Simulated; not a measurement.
# C2H7NSi2: vertical spin-state energies in Python

A script is to give vertical spin-state energies; the system is C2H7NSi2. SMILES: N=C=C[SiH2][SiH3].

All numbers are computed with the Python package of the program. Level of theory: PBE/6-31G.

### 1 Starting point

Bond lengths: N1–C2 1.159 Å, C2–C3 1.274 Å, C3–Si4 1.871 Å, Si4–Si5 2.301 Å, N1–H6 1.084 Å, C3–H7 1.108 Å, Si4–H8 1.510 Å, Si4–H9 1.453 Å, Si5–H10 1.469 Å, Si5–H11 1.511 Å, Si5–H12 1.477 Å. Angles (14 of 17 angles, heavy atoms first): N1–C2–C3 176.8°, C2–C3–Si4 122.1°, C3–Si4–Si5 111.5°, C2–N1–H6 107.9°, C2–C3–H7 123.0°, Si4–C3–H7 114.5°, C3–Si4–H8 106.4°, C3–Si4–H9 107.4°, Si5–Si4–H8 110.3°, Si5–Si4–H9 113.5°, Si4–Si5–H10 113.2°, Si4–Si5–H11 108.3°, Si4–Si5–H12 108.6°, H8–Si4–H9 107.4°.

No structure file is read: the coordinates are typed or built in the script.

### 2 The script

run_spin.py

```python
# -*- coding: utf-8 -*-
"""Vertical spin-state energies of C2H7NSi2."""

import dft

GEOMETRY = """
N    -2.42920   -0.78230    0.98870
C    -1.59310    0.02090    0.99300
C    -0.62730    0.85140    0.99810
Si    0.58930    0.97080   -0.41860
Si    1.42490   -1.09530   -0.98980
H    -3.31280   -0.34500    1.43980
H    -0.36620    1.46870    1.88050
H    -0.16600    1.56940   -1.58170
H     1.61490    1.92420   -0.03070
H     0.38540   -2.04310   -1.41370
H     2.11990   -1.67680    0.21940
H     2.43710   -0.91800   -2.05110
"""


def main():
    mol = dft.Crystal.molecule()
    for line in GEOMETRY.strip().splitlines():
        symbol, *xyz = line.split()
        mol = mol.atom(symbol, [float(v) for v in xyz])

    model = (
        mol.calculation()
        .basis(gaussian="6-31G")
        .functional("pbe")
        .accuracy("medium")
    )
    found = {}
    for unpaired in [0, 2]:
        r = model.spin("collinear", total=unpaired).run(threads=1).report
        s = unpaired / 2
        found[unpaired] = r["free_energy_ev"]
        print(f"2S+1 = {unpaired + 1}: E = {found[unpaired]:.5f} eV, <S^2> = {abs(r['mean_field']['state']['spin_squared']):.3f} (pure state {s * (s + 1):.2f})")
    lowest = min(found, key=found.get)
    for unpaired, e in found.items():
        print(f"multiplicity {unpaired + 1}: {96.485332 * (e - found[lowest]):.1f} kJ/mol above the lowest")


if __name__ == "__main__":
    main()
```

### 3 The calls as engine input

The package turns the script's settings into the engine's input (first run):

```yaml
crystal:
  periodic: [false, false, false]
  atoms:
    - { symbol: "N", position_ang: [-2.4292, -0.7823, 0.9887] }
    - { symbol: C, position_ang: [-1.5931, 0.0209, 0.993] }
    - { symbol: C, position_ang: [-0.6273, 0.8514, 0.9981] }
    - { symbol: Si, position_ang: [0.5893, 0.9708, -0.4186] }
    - { symbol: Si, position_ang: [1.4249, -1.0953, -0.9898] }
    - { symbol: H, position_ang: [-3.3128, -0.345, 1.4398] }
    - { symbol: H, position_ang: [-0.3662, 1.4687, 1.8805] }
    - { symbol: H, position_ang: [-0.166, 1.5694, -1.5817] }
    - { symbol: H, position_ang: [1.6149, 1.9242, -0.0307] }
    - { symbol: H, position_ang: [0.3854, -2.0431, -1.4137] }
    - { symbol: H, position_ang: [2.1199, -1.6768, 0.2194] }
    - { symbol: H, position_ang: [2.4371, -0.918, -2.0511] }
accuracy: medium
basis:
  gaussian:
    orbitals: "6-31G"
hamiltonian:
  xc: pbe
magnetization:
  spin_polarized: true
  initial_magnetization: 0.0
```

### 4 The run

Started as:

```console
$ python run_spin.py
```

Log:

```text
2S+1 = 1: E = -19414.16117 eV, <S^2> = 0.000 (pure state 0.00)
2S+1 = 3: E = -19411.15437 eV, <S^2> = 2.004 (pure state 2.00)
multiplicity 1: 0.0 kJ/mol above the lowest
multiplicity 3: 290.1 kJ/mol above the lowest
```

Run time: 8.3 s. Hardware: 1 thread of Arm Neoverse V2, shared host; peak memory 0.2 GiB.

### 5 What changed from run to run

The engine's inputs for the other runs:

Run 2, against run 1:

```diff
@@ -24 +24 @@
-  initial_magnetization: 0.0
+  initial_magnetization: 2.0
```

### 6 The runs side by side

From the records of these 2 runs:

| run | 2S+1 | energy from run 1 (eV) | <S²> | SCF cycles | CPU time (s) |
| --- | --- | --- | --- | --- | --- |
| 1 | 1 | 0.0000 | 0.00 | 15 | 3.6 |
| 2 | 3 | 3.0068 | 2.00 | 22 | 4.3 |

### 7 Results

| quantity | value |
| --- | --- |
| runs compared | 2 |
| lowest | run 1 (2S+1 = 1) |
| next above it by | 3.007 eV |

In words: In order: multiplicity 1 (+0.00 eV) and multiplicity 3 (+3.01 eV), all at the one geometry. The geometry is a force-field or estimated start, not a minimum of this method, and the basis set is short of its limit. All parts are taken at fixed geometry, without zero-point energy.
